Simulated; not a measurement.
# triplet GeH2Cl2 at 4 levels

We compute a comparison of 4 runs (UHF/STO-3G, U-r2SCAN/def2-SVPD, UPBE/def2-SVPD, USVWN5/def2-SVPD) of triplet GeH2Cl2. 

The results are computed with an electronic-structure code.

38 further runs of the same task are left out: 2 that didn't finish, 36 set aside as unsound or not needed. Runs told in other sessions of the task aren't counted.

**1. The molecule**

GeH2Cl2 has 5 atoms, charge 0, and is taken as a triplet. As SMILES of the parent species, `[Cl][GeH2][Cl]`. The shape is that of a PBE0-D4/def2-TZVP optimisation. That shape belongs to the parent species and isn't relaxed for this state.

Bond lengths: Cl1–Ge2 2.140 Å, Ge2–Cl3 2.140 Å, Ge2–H4 1.528 Å, Ge2–H5 1.528 Å. Angles: Cl1–Ge2–Cl3 108.2°, Cl1–Ge2–H4 108.2°, Cl1–Ge2–H5 108.2°, Cl3–Ge2–H4 108.2°, Cl3–Ge2–H5 108.2°, H4–Ge2–H5 115.8°.

**2. A single-point energy at UHF/STO-3G (run 1)**

input.yaml reads:

```yaml
crystal:
  periodic: [false, false, false]
  atoms:
    - {symbol: Cl, position_ang: [-1.771500, -0.157700, 0.977200]}
    - {symbol: Ge, position_ang: [0.027400, 0.080300, -0.156400]}
    - {symbol: Cl, position_ang: [1.579400, -1.030200, 0.811000]}
    - {symbol: H, position_ang: [-0.198900, -0.525000, -1.541400]}
    - {symbol: H, position_ang: [0.413600, 1.558900, -0.131900]}
basis:
  gaussian:
    orbitals: STO-3G
magnetization:
  spin_polarized: true
  initial_magnetization: 2
hamiltonian:
  xc: hf
accuracy: high
output:
  orbitals: {seedname: orbitals}
```

On the command line:

```bash
$ dft run input.yaml --threads 1 --pin off --max-ram 3480MiB --events-out events.jsonl --progress --plain --runs-dir runs
```

The log of the run:

```text
Warning: RAYON_NUM_THREADS=1 ignored (pool sized by the plan → 1); use --threads N
Functional definition: HF
  name "HF"
  exchange = exact_x
  correlation = 0
627 factors; integrals over basis functions are off by at most 1.1e-8 eV
mean field evaluation 1: about -80593.0295 eV, gradient 1.1e1 eV
mean field evaluation 2: about -80593.1329 eV, gradient 1.1e1 eV
mean field evaluation 4: about -80595.3168 eV, gradient 1.9e0 eV
mean field evaluation 8: about -80595.6752 eV, gradient 1.3e-1 eV
mean field evaluation 16: about -80596.8946 eV, gradient 6.2e-2 eV
mean field evaluation 32: about -80596.8596 eV, gradient 6.6e-2 eV
mean field evaluation 64: about -80595.5700 eV, gradient 1.7e0 eV
mean field evaluation 96: about -80596.8906 eV, gradient 7.0e-5 eV
mean field evaluation 128: about -80595.4846 eV, gradient 1.6e-1 eV
mean field evaluation 160: about -80591.0258 eV, gradient 9.1e0 eV
mean field evaluation 192: about -80596.8570 eV, gradient 1.7e-1 eV
mean field evaluation 224: about -80595.6301 eV, gradient 7.3e-1 eV
mean field evaluation 256: about -80596.8084 eV, gradient 3.0e-1 eV
mean field evaluation 288: about -80595.6739 eV, gradient 3.5e-4 eV
mean field -80596.89059030 eV, -2961.8810986591 hartree, gradient 1.6e-8 eV, S^2 2.001127; 6 other end points of the search recorded, 0 dependent functions left out
reference -80596.89059030 eV, -2961.8810986591 hartree; 35, 33 occupied and 3, 5 virtual orbitals, 627 factors
Total energy: -80596.89059030 eV, -2961.8810986591 hartree
```

Run time: 3.6 s. Hardware: 1 thread of Arm Neoverse V1, shared host; peak memory 0.12 GiB.

**3. A single-point energy at U-r2SCAN/def2-SVPD (run 2)**

job.yaml reads:

```yaml
basis:
  gaussian:
    orbitals: def2-SVPD
crystal:
  periodic: [false, false, false]
  atoms:
    - {symbol: Cl, position_ang: [-1.771500, -0.157700, 0.977200]}
    - {symbol: Ge, position_ang: [0.027400, 0.080300, -0.156400]}
    - {symbol: Cl, position_ang: [1.579400, -1.030200, 0.811000]}
    - {symbol: H, position_ang: [-0.198900, -0.525000, -1.541400]}
    - {symbol: H, position_ang: [0.413600, 1.558900, -0.131900]}
hamiltonian:
  xc: {name: r2SCAN}
output:
  orbitals: {seedname: orbitals}
magnetization:
  spin_polarized: true
  initial_magnetization: 2
accuracy: high
```

On the command line:

```bash
$ dft run job.yaml --threads 1 --pin off --max-ram 3480MiB --events-out events.jsonl --progress --plain --runs-dir runs
```

The log of the run:

```text
Warning: RAYON_NUM_THREADS=1 ignored (pool sized by the plan → 1); use --threads N
Functional definition: r2SCAN
  name "r2SCAN"
  parameter k0 = 0.174
  parameter k1 = 0.065
  parameter a1 = 4.9479
  exchange = r2scan_x(k0 = k0, k1 = k1, a1 = a1)
  correlation = r2scan_c
2033 factors; integrals over basis functions are off by at most 4.6e-9 eV
mean field evaluation 1: about -81575.4347 eV, gradient 1.1e1 eV
mean field evaluation 2: about -81575.6892 eV, gradient 9.9e0 eV
mean field evaluation 4: about -81575.6773 eV, gradient 5.6e0 eV
mean field evaluation 8: about -81575.9570 eV, gradient 1.8e-1 eV
mean field evaluation 16: about -81575.9575 eV, gradient 5.8e-4 eV
mean field evaluation 32: about -81574.9963 eV, gradient 5.7e0 eV
mean field evaluation 64: about -81574.6631 eV, gradient 6.0e-1 eV
mean field -81575.95747285 eV, -2997.8611429571 hartree, gradient 8.3e-8 eV, S^2 2.007770; 10 other end points of the search recorded, 0 dependent functions left out
reference -81575.95748695 eV, -2997.8611434754 hartree; 35, 33 occupied and 73, 75 virtual orbitals, 2033 factors
Total energy: -81575.95748695 eV, -2997.8611434754 hartree
```

Run time: 78 s. Hardware: 1 thread of Arm Neoverse V1, shared host; peak memory 0.51 GiB.

Run 3 isn't shown in full; the table further down has it.

**4. A single-point energy at USVWN5/def2-SVPD (run 4)**

Changes to job.yaml since step 3:

```diff
@@ -1,4 +1 @@
-basis:
-  gaussian:
-    orbitals: def2-SVPD
 crystal:
@@ -11,6 +8,5 @@
     - {symbol: H, position_ang: [0.413600, 1.558900, -0.131900]}
-hamiltonian:
-  xc: {name: r2SCAN}
-output:
-  orbitals: {seedname: orbitals}
+basis:
+  gaussian:
+    orbitals: def2-SVPD
 magnetization:
@@ -18,2 +14,5 @@
   initial_magnetization: 2
+hamiltonian:
+  xc: {name: SVWN5}
 accuracy: high
+output: {orbitals: {seedname: orbitals}}
```

On the command line:

```bash
$ dft run job.yaml --threads 1 --pin off --max-ram 3480MiB --events-out events.jsonl --progress --plain --runs-dir runs
```

The log of the run:

```text
Warning: RAYON_NUM_THREADS=1 ignored (pool sized by the plan → 1); use --threads N
Functional definition: SVWN5
  name "SVWN5"
  exchange = slater_x
  correlation = vwn5_c
2033 factors; integrals over basis functions are off by at most 4.6e-9 eV
mean field evaluation 1: about -81410.3393 eV, gradient 1.6e1 eV
mean field evaluation 2: about -81410.4830 eV, gradient 1.6e1 eV
mean field evaluation 4: about -81410.9190 eV, gradient 5.4e0 eV
mean field evaluation 8: about -81411.1780 eV, gradient 3.5e-1 eV
mean field evaluation 16: about -81411.1792 eV, gradient 9.6e-5 eV
mean field evaluation 32: about -81409.7078 eV, gradient 6.0e0 eV
mean field evaluation 64: about -81410.6709 eV, gradient 4.4e-1 eV
mean field -81411.17918303 eV, -2991.8056524971 hartree, gradient 4.2e-8 eV, S^2 2.001907; 10 other end points of the search recorded, 0 dependent functions left out
reference -81411.17918635 eV, -2991.8056526192 hartree; 35, 33 occupied and 73, 75 virtual orbitals, 2033 factors
Total energy: -81411.17918635 eV, -2991.8056526192 hartree
```

Run time: 16 s. Hardware: 1 thread of Arm Neoverse V1, shared host; peak memory 0.34 GiB.

**5. Overview of the runs**

| run | level | energy (Eh) | HOMO energy (eV) | ⟨S²⟩ | wall time |
| --- | --- | --- | --- | --- | --- |
| 1 | UHF/STO-3G | -2961.881099 | -1.71 | 2.001 | 3.6 s |
| 2 | U-r2SCAN/def2-SVPD | -2997.861143 | -2.36 | 2.008 | 78 s |
| 3 | UPBE/def2-SVPD | -2997.237373 | -2.28 | 2.003 | 34 s |
| 4 | USVWN5/def2-SVPD | -2991.805653 | -2.41 | 2.002 | 16 s |

**6. What came out**

| quantity | value |
| --- | --- |
| run 4: total energy | -2991.80565 Eh |
| run 4: HOMO energy (highest over α and β) | -2.41 eV |
| run 4: ⟨S²⟩ | 2.002 |

What this shows: Totals of different functionals can't be ranked against each other. In run 1 the basis is minimal, so the values are rough. All runs together took 2.2 min, the longest 78 s.
